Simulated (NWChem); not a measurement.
Species: sulfolane (C$_{4}$H$_{8}$O$_{2}$S); SMILES O=S1(=O)CCCC1

```xyz
15

O      1.2112     0.4122     1.5307
S      0.0000     0.0000     0.8022
O     -1.2112    -0.4122     1.5307
C     -0.4427     1.2885    -0.4387
C      0.1011     0.7658    -1.7729
C     -0.1011    -0.7658    -1.7729
C      0.4427    -1.2885    -0.4387
H     -1.5336     1.3600    -0.4331
H     -0.0048     2.2307    -0.1035
H     -0.4078     1.2407    -2.6176
H      1.1692     0.9989    -1.8575
H      0.4078    -1.2407    -2.6176
H     -1.1692    -0.9989    -1.8575
H      0.0048    -2.2307    -0.1035
H      1.5336    -1.3600    -0.4331
```
Atoms are numbered in this order, from 1.

Program: NWChem. Pople sets run with spherical d functions. The geometry was optimised at B3LYP/6-31G* (spherical d). Level: M06-2X/6-31G* with COSMO at NWChem's default radii, gas-phase geometry; rows give the dielectric constant.

For dielectric constant 11.7:

```yaml
electrostatic solvation energy (kcal/mol): -11.2
dipole in solution (D): 6.88
```

Task: How do the values read with dielectric constant 2.4 instead?

Result: The electrostatic solvation energy (kcal/mol) comes out as -6.7 and the dipole in solution (D) is 6.28.
